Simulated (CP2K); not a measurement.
# CH6FNSi2, run twice

Aim: the energy of CH6FNSi2 at AM1.

Program for the calculation: CP2K 2026.2.

5 further runs of the same task are left out: 5 set aside as unsound or not needed.

## Step 1: The system as given

The species is CH6FNSi2 (11 atoms), meant as a singlet with charge 0. The coordinates come from a GFN2-xTB relaxation.

Bond lengths: N1–Si2 1.713 Å, Si2–C3 1.847 Å, C3–Si4 1.980 Å, Si4–F5 1.665 Å, N1–H6 1.009 Å, N1–H7 1.011 Å, Si2–H8 1.454 Å, C3–H9 1.088 Å, C3–H10 1.089 Å, Si4–H11 1.480 Å. Some angles: N1–Si2–C3 122.0°, Si2–C3–Si4 105.5°, C3–Si4–F5 99.1°, N1–Si2–H8 107.4°, C3–Si2–H8 122.8°, Si2–N1–H6 118.9°, Si2–N1–H7 117.4°, Si2–C3–H9 113.5°, Si2–C3–H10 113.0°, Si4–C3–H9 108.0°.

## Step 2: The input as first written

Input file molecule.xyz:

```xyz
11

N     -1.821310     0.296210     0.681030
Si    -0.296360    -0.417320     0.999160
C      1.279180     0.329230     0.389690
Si     1.312300    -0.023240    -1.558430
F     -0.198910     0.550630    -1.955600
H     -1.917600     1.297260     0.760110
H     -2.314700    -0.010790    -0.146490
H     -0.500930    -1.852950     1.098990
H      2.169410    -0.117160     0.827830
H      1.333280     1.404210     0.558330
H      0.955640    -1.456070    -1.654620
```

Input file molecule.inp:

```
&GLOBAL
  PROJECT molecule
  RUN_TYPE ENERGY
  PRINT_LEVEL MEDIUM
&END

&FORCE_EVAL
  METHOD QUICKSTEP
  &DFT
    CHARGE 4
    &QS
      METHOD AM1
      EPS_DEFAULT 1.0E-10
      &SE
        &COULOMB
          CUTOFF [angstrom] 50
          RC_RANGE [angstrom] 0
        &END
        &EXCHANGE
          CUTOFF [angstrom] 50
          RC_RANGE [angstrom] 0
        &END
      &END
    &END
    &POISSON
      PERIODIC NONE
      POISSON_SOLVER ANALYTIC
    &END
    &SCF
      SCF_GUESS ATOMIC
      EPS_SCF 1.0E-06
      MAX_SCF 66
      ADDED_MOS 2
      &DIAGONALIZATION
        ALGORITHM STANDARD
      &END
      &MIXING
        METHOD DIRECT_P_MIXING
        ALPHA 0.4
      &END
    &END
    &PRINT
      &MOMENTS
        PERIODIC F
        REFERENCE COM
        MAX_MOMENT 1
      &END
      &MO ON
        ENERGIES T
        OCCUPATION_NUMBERS T
        NDIGITS 6
        &EACH
          QS_SCF 0
        &END
        ADD_LAST NUMERIC
      &END
      &HIRSHFELD OFF
      &END
    &END
  &END
  &SUBSYS
    &CELL
      ABC 20.5 19.3 19.1
      PERIODIC NONE
    &END
    &TOPOLOGY
      COORD_FILE_NAME molecule.xyz
      COORD_FILE_FORMAT XYZ
      &CENTER_COORDINATES
      &END
    &END
  &END
&END
```

Run with:

```console
$ OMP_NUM_THREADS=1 cp2k.psmp -i molecule.inp > molecule.out 2>&1
```

Log:

```text
CP2K| version string:                                       CP2K version 2026.2
[...]
 GLOBAL| Method name                                                        CP2K
[...]
 GLOBAL| Run type                                                         ENERGY
[...]
                             - Atoms:                                         11
[...]
                             - Spherical basis functions:                     26
[...]
 Number of electrons:                                                         26
[...]
     1 P_Mix/Diag. 0.40E+00    0.0     0.79881805       -30.0335605188 -3.00E+01
[...]
    27 DIIS/Diag.  0.19E-06    0.0     0.00000097       -36.9249882644 -4.68E-12
  *** SCF run converged in    27 steps ***
  Core-core repulsion energy [eV]:                           2021.84861507357732
  Core Hamiltonian energy [eV]:                             -1631.87096283223377
  Two-electron integral energy [eV]:                        -2789.51536360534783
  Electronic energy [eV]:                                   -3026.62864463490723
  Total energy [eV]:                                        -1004.78002956133025
  Atomic reference energy [eV]:                              1067.98255649398675
  Heat of formation [kcal/mol]:                              1457.48501090367677
[...]
 SE_DIPOLE| Moment [Debye]         -0.96773987       1.49925364      -5.70577344
 SE_DIPOLE| Derivative [a.u.]       0.00000000       0.00000000       0.00000000
 ENERGY| Total FORCE_EVAL ( QS ) energy [hartree]            -36.924988264396525
[...]
```

Run time: 0.47 s. Hardware: 1 thread of Arm Neoverse N1, shared host; peak memory 0.14 GiB.

## Step 3: What went wrong

The run finished; that doesn't make the result usable.

The fault: the charge typed isn't that of the species meant. To mend it: charge 0 in place of 4.

## Step 4: Second attempt

molecule.xyz is that of step 2.

Input file molecule.inp:

```
&GLOBAL
    PROJECT molecule
    RUN_TYPE ENERGY
    PRINT_LEVEL MEDIUM
&END GLOBAL
&FORCE_EVAL
    METHOD QUICKSTEP
    &DFT
        &QS
            METHOD AM1
            EPS_DEFAULT 1.0E-10
            &SE
                &COULOMB
                    CUTOFF [angstrom] 50
                    RC_RANGE [angstrom] 0
                &END COULOMB
                &EXCHANGE
                    CUTOFF [angstrom] 50
                    RC_RANGE [angstrom] 0
                &END EXCHANGE
            &END SE
        &END QS
        ! cluster boundary conditions
        &POISSON
            PERIODIC NONE
            POISSON_SOLVER ANALYTIC
        &END POISSON
        ! self-consistent field
        &SCF
            SCF_GUESS ATOMIC
            EPS_SCF 1.0E-06
            MAX_SCF 80
            ADDED_MOS 2
            &DIAGONALIZATION
                ALGORITHM STANDARD
            &END DIAGONALIZATION
            &MIXING
                METHOD DIRECT_P_MIXING
                ALPHA 0.4
            &END MIXING
        &END SCF
        ! extra output
        &PRINT
            &MOMENTS
                PERIODIC F
                REFERENCE COM
                MAX_MOMENT 1
            &END MOMENTS
            &MO ON
                ENERGIES T
                OCCUPATION_NUMBERS T
                NDIGITS 6
                &EACH
                    QS_SCF 0
                &END EACH
                ADD_LAST NUMERIC
            &END MO
            &HIRSHFELD OFF
            &END HIRSHFELD
        &END PRINT
    &END DFT
    ! structure
    &SUBSYS
        ! vacuum box
        &CELL
            ABC 20.5 19.3 19.1
            PERIODIC NONE
        &END CELL
        &TOPOLOGY
            COORD_FILE_NAME molecule.xyz
            COORD_FILE_FORMAT XYZ
            &CENTER_COORDINATES
            &END CENTER_COORDINATES
        &END TOPOLOGY
    &END SUBSYS
&END FORCE_EVAL
```

Run with:

```console
$ OMP_NUM_THREADS=1 cp2k.psmp molecule.inp > molecule.out
```

Log:

```text
CP2K| version string:                                       CP2K version 2026.2
[...]
 GLOBAL| Method name                                                        CP2K
[...]
 GLOBAL| Run type                                                         ENERGY
[...]
                             - Atoms:                                         11
[...]
                             - Spherical basis functions:                     26
[...]
 Number of electrons:                                                         30
[...]
     1 P_Mix/Diag. 0.40E+00    0.0     0.85069841       -33.0857685018 -3.31E+01
[...]
    20 DIIS/Diag.  0.15E-06    0.0     0.00000048       -39.3339554442 -2.65E-12
  *** SCF run converged in    20 steps ***
  Core-core repulsion energy [eV]:                           2021.84861507357732
  Core Hamiltonian energy [eV]:                             -1752.61790048193370
  Two-electron integral energy [eV]:                        -2679.12414956086741
  Electronic energy [eV]:                                   -3092.17997526236741
  Total energy [eV]:                                        -1070.33136018879009
  Atomic reference energy [eV]:                              1067.98255649398675
  Heat of formation [kcal/mol]:                               -54.16470424321287
[...]
 SE_DIPOLE| Moment [Debye]          0.97830637      -0.07633922      -3.10706786
 SE_DIPOLE| Derivative [a.u.]       0.00000000       0.00000000       0.00000000
 ENERGY| Total FORCE_EVAL ( QS ) energy [hartree]            -39.333955444199326
[...]
```

It took 0.46 s on 1 thread of Arm Neoverse N1, shared host; peak memory 0.14 GiB.

## Step 5: What came out

Level: AM1.

| quantity | value |
| --- | --- |
| total energy | -39.33396 Eh |
| dipole moment | 3.26 D |
| HOMO energy | -6.64 eV |
| LUMO energy | -2.22 eV |
| HOMO–LUMO gap | 4.43 eV |
| heat of formation | -54.2 kcal/mol |
